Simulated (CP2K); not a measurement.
# CuNH3Cl (SMILES [NH3+][Cu-][Cl]): GFN1-xTB

What is the energy change on altering one bond length of CuNH3Cl at GFN1-xTB? 

The results are computed with CP2K 2026.2.

1 further run of the same task is left out (set aside as unsound or not needed).

## (1) The molecule

CuNH3Cl has 6 atoms, charge 0, and is taken as a singlet. As SMILES, `[NH3+][Cu-][Cl]`. Geometry: a GFN2-xTB relaxation, a rough one for these elements and not checked as a minimum.

Bond lengths: N1–Cu2 1.911 Å, Cu2–Cl3 2.046 Å, N1–H4 1.016 Å, N1–H5 1.016 Å, N1–H6 1.016 Å. Angles: N1–Cu2–Cl3 179.9°, Cu2–N1–H4 109.6°, Cu2–N1–H5 109.4°, Cu2–N1–H6 109.3°, H4–N1–H5 109.5°, H4–N1–H6 109.5°, H5–N1–H6 109.5°.

## (2) Energy and gradient at GFN1-xTB

job.inp

```
&GLOBAL
 PROJECT_NAME job
 RUN_TYPE ENERGY_FORCE
 PRINT_LEVEL MEDIUM
&END GLOBAL

&FORCE_EVAL
 METHOD QS
 &DFT
  &QS
   METHOD XTB
   EPS_DEFAULT 1.0E-10
   &XTB
    GFN_TYPE TBLITE
    &TBLITE
     METHOD GFN1
    &END TBLITE
    CHECK_ATOMIC_CHARGES F
   &END XTB
  &END QS
  &POISSON
   PERIODIC NONE
   POISSON_SOLVER ANALYTIC
  &END POISSON
  ! self-consistent field
  &SCF
   SCF_GUESS ATOMIC
   EPS_SCF 1.0E-06
   MAX_SCF 150
   ADDED_MOS 8
   &DIAGONALIZATION
    ALGORITHM STANDARD
   &END DIAGONALIZATION
   &MIXING
    METHOD DIRECT_P_MIXING
    ALPHA 0.4
   &END MIXING
   &SMEAR ON
    METHOD FERMI_DIRAC
    ELECTRONIC_TEMPERATURE [K] 300
   &END SMEAR
  &END SCF
  &PRINT
   &MOMENTS
    PERIODIC F
    REFERENCE COM
    MAX_MOMENT 1
   &END MOMENTS
   &MO ON
    ENERGIES T
    OCCUPATION_NUMBERS T
    NDIGITS 6
    &EACH
     QS_SCF 0
    &END EACH
    ADD_LAST NUMERIC
   &END MO
   &HIRSHFELD OFF
   &END HIRSHFELD
  &END PRINT
 &END DFT
 ! atoms, cell and kinds
 &SUBSYS
  &CELL
   ABC 20.3 17.6 18.1
   PERIODIC NONE
  &END CELL
  &COORD
   N     -0.773870    -0.046980     0.231330
   Cu     1.053650     0.062130    -0.316490
   Cl     3.011170     0.180940    -0.901370
   H     -1.102290    -1.003480     0.132760
   H     -1.337810     0.567240    -0.349330
   H     -0.850860     0.240160     1.203090
  &END COORD
  &TOPOLOGY
   &CENTER_COORDINATES
   &END CENTER_COORDINATES
  &END TOPOLOGY
 &END SUBSYS
 &PRINT
  &FORCES ON
  &END FORCES
 &END PRINT
&END FORCE_EVAL
```

Command:

```console
$ OMP_NUM_THREADS=1 cp2k.psmp -i job.inp -o job.out
```

The log of the run, shortened:

```text
CP2K| version string:                                       CP2K version 2026.2
[...]
 GLOBAL| Method name                                                        CP2K
[...]
 GLOBAL| Run type                                                   ENERGY_FORCE
[...]
                             - Atoms:                                          6
[...]
                             - Spherical basis functions:                     28
[...]
 Number of electrons:                                                         26
[...]
  *** SCF run converged in     7 steps ***
[...]
  Fermi energy:                                                -0.22291840964711
[...]
 TB_DIPOLE| Moment [Debye]         -6.86778271      -0.41146450       2.05660267
 TB_DIPOLE| Derivative [a.u.]       0.00000000       0.00000000       0.00000000
[...]
 ENERGY| Total FORCE_EVAL ( QS ) energy [hartree]            -13.639160831835593
 FORCES| Atomic forces [hartree/bohr]
 FORCES|   Atom     x               y               z               |f|
 FORCES|      1 -1.75263461E-02 -9.78946604E-04  5.33692819E-03   1.83470419E-02
 FORCES|      2  1.25208259E-02  7.31089592E-04 -3.76454112E-03   1.30949358E-02
 FORCES|      3  9.44530938E-03  5.68468820E-04 -2.82747762E-03   9.87581166E-03
 FORCES|      4 -1.41144119E-03  9.54290202E-03  2.46057551E-03   9.95558020E-03
 FORCES|      5  9.81246066E-04 -6.58647031E-03  7.36766926E-03   9.93111199E-03
 FORCES|      6 -4.00959410E-03 -3.27704352E-03 -8.57315423E-03   1.00157293E-02
 FORCES| Sum    -1.73472348E-18  1.69135539E-17 -1.50920942E-16
 FORCES| Total atomic force                                       1.51875635E-16
[...]
```

Run time: 0.44 s. Hardware: 1 thread of Arm Neoverse N1, shared host; peak memory 0.14 GiB.

## (3) The distorted shape, same level

gas.inp

```
&GLOBAL
  PROJECT_NAME gas
  RUN_TYPE ENERGY_FORCE
  PRINT_LEVEL MEDIUM
&END GLOBAL
&FORCE_EVAL
  METHOD QUICKSTEP
  &DFT
    &QS
      METHOD XTB
      EPS_DEFAULT 1.0E-10
      &XTB
        GFN_TYPE TBLITE
        &TBLITE
          METHOD GFN1
        &END TBLITE
        CHECK_ATOMIC_CHARGES F
      &END XTB
    &END QS
    &POISSON
      PERIODIC NONE
      POISSON_SOLVER ANALYTIC
    &END POISSON
    &SCF
      SCF_GUESS ATOMIC
      EPS_SCF 1.0E-06
      MAX_SCF 150
      ADDED_MOS 8
      &DIAGONALIZATION
        ALGORITHM STANDARD
      &END DIAGONALIZATION
      &MIXING
        METHOD DIRECT_P_MIXING
        ALPHA 0.4
      &END MIXING
      &SMEAR ON
        METHOD FERMI_DIRAC
        ELECTRONIC_TEMPERATURE [K] 300
      &END SMEAR
    &END SCF
    &PRINT
      &MOMENTS
        PERIODIC F
        REFERENCE COM
        MAX_MOMENT 1
      &END MOMENTS
      &MO ON
        ENERGIES T
        OCCUPATION_NUMBERS T
        NDIGITS 6
        &EACH
          QS_SCF 0
        &END EACH
        ADD_LAST NUMERIC
      &END MO
      &HIRSHFELD OFF
      &END HIRSHFELD
    &END PRINT
  &END DFT
  &SUBSYS
    &CELL
      ABC 20.3 17.7 18.1
      PERIODIC NONE
    &END CELL
    &COORD
      N     -0.741033     0.048656     0.241186
      Cu     1.086487     0.157766    -0.306634
      Cl     3.044007     0.276576    -0.891514
      H     -1.102290    -1.003480     0.132760
      H     -1.304973     0.662876    -0.339474
      H     -0.818023     0.335796     1.212946
    &END COORD
    &TOPOLOGY
      &CENTER_COORDINATES
      &END CENTER_COORDINATES
    &END TOPOLOGY
  &END SUBSYS
  &PRINT
    &FORCES ON
    &END FORCES
  &END PRINT
&END FORCE_EVAL
```

Command:

```console
$ OMP_NUM_THREADS=1 cp2k.psmp -i gas.inp -o gas.out
```

The log of the run, shortened:

```text
CP2K| version string:                                       CP2K version 2026.2
[...]
 GLOBAL| Method name                                                        CP2K
[...]
 GLOBAL| Run type                                                   ENERGY_FORCE
[...]
                             - Atoms:                                          6
[...]
                             - Spherical basis functions:                     28
[...]
 Number of electrons:                                                         26
[...]
  *** SCF run converged in     8 steps ***
[...]
  Fermi energy:                                                -0.22331260157159
[...]
 TB_DIPOLE| Moment [Debye]         -6.91762281      -0.45742901       2.06250408
 TB_DIPOLE| Derivative [a.u.]       0.00000000       0.00000000       0.00000000
[...]
 ENERGY| Total FORCE_EVAL ( QS ) energy [hartree]            -13.631327307133194
 FORCES| Atomic forces [hartree/bohr]
 FORCES|   Atom     x               y               z               |f|
 FORCES|      1 -3.27332287E-02 -5.12049038E-02 -4.77299975E-04   6.07752766E-02
 FORCES|      2  1.24096634E-02  4.60044592E-04 -3.78695268E-03   1.29827731E-02
 FORCES|      3  9.56917493E-03  6.00373872E-04 -2.85933464E-03   1.00052662E-02
 FORCES|      4  1.59365268E-02  6.37766114E-02  8.44759212E-03   6.62781326E-02
 FORCES|      5 -2.12091436E-04 -8.39365794E-03  6.93807070E-03   1.08919834E-02
 FORCES|      6 -4.97004491E-03 -5.23846810E-03 -8.26207552E-03   1.09729115E-02
 FORCES| Sum    -9.36750677E-17 -8.93382590E-17  2.94902991E-17
 FORCES| Total atomic force                                       1.32763024E-16
[...]
```

It took 0.44 s on 1 thread of Arm Neoverse N1, shared host; peak memory 0.14 GiB.

## (4) Summary of results

At GFN1-xTB:

| quantity | value |
| --- | --- |
| first shape: total energy | -13.63916 Eh |
| first shape: dipole moment (from atomic charges alone) | 7.18 D |
| first shape: HOMO energy | -10.10 eV |
| first shape: LUMO energy | -5.17 eV |
| first shape: HOMO–LUMO gap | 4.93 eV |
| first shape: largest force on an atom | 0.943 eV/Å |
| distorted shape: total energy | -13.63133 Eh |
| distorted shape: dipole moment (from atomic charges alone) | 7.23 D |
| distorted shape: HOMO energy | -10.09 eV |
| distorted shape: LUMO energy | -5.18 eV |
| distorted shape: HOMO–LUMO gap | 4.91 eV |
| distorted shape: largest force on an atom | 3.408 eV/Å |
| energy change with the N1–H4 bond stretched from 1.016 to 1.118 Å | 0.213 eV |

**Reading.** With the N1–H4 bond stretched from 1.016 to 1.118 Å the energy rises by 0.21 eV (20.6 kJ/mol). The first shape isn't relaxed at this level, so the change isn't measured from a minimum. The largest force (first shape) is 0.94 eV/Å: the shape isn't a stationary point for this species at this level. The dipole (first shape) comes from point charges on the atoms alone, without atomic dipoles, so it is partial. The dipole (distorted shape) comes from point charges on the atoms alone, without atomic dipoles, so it is partial.
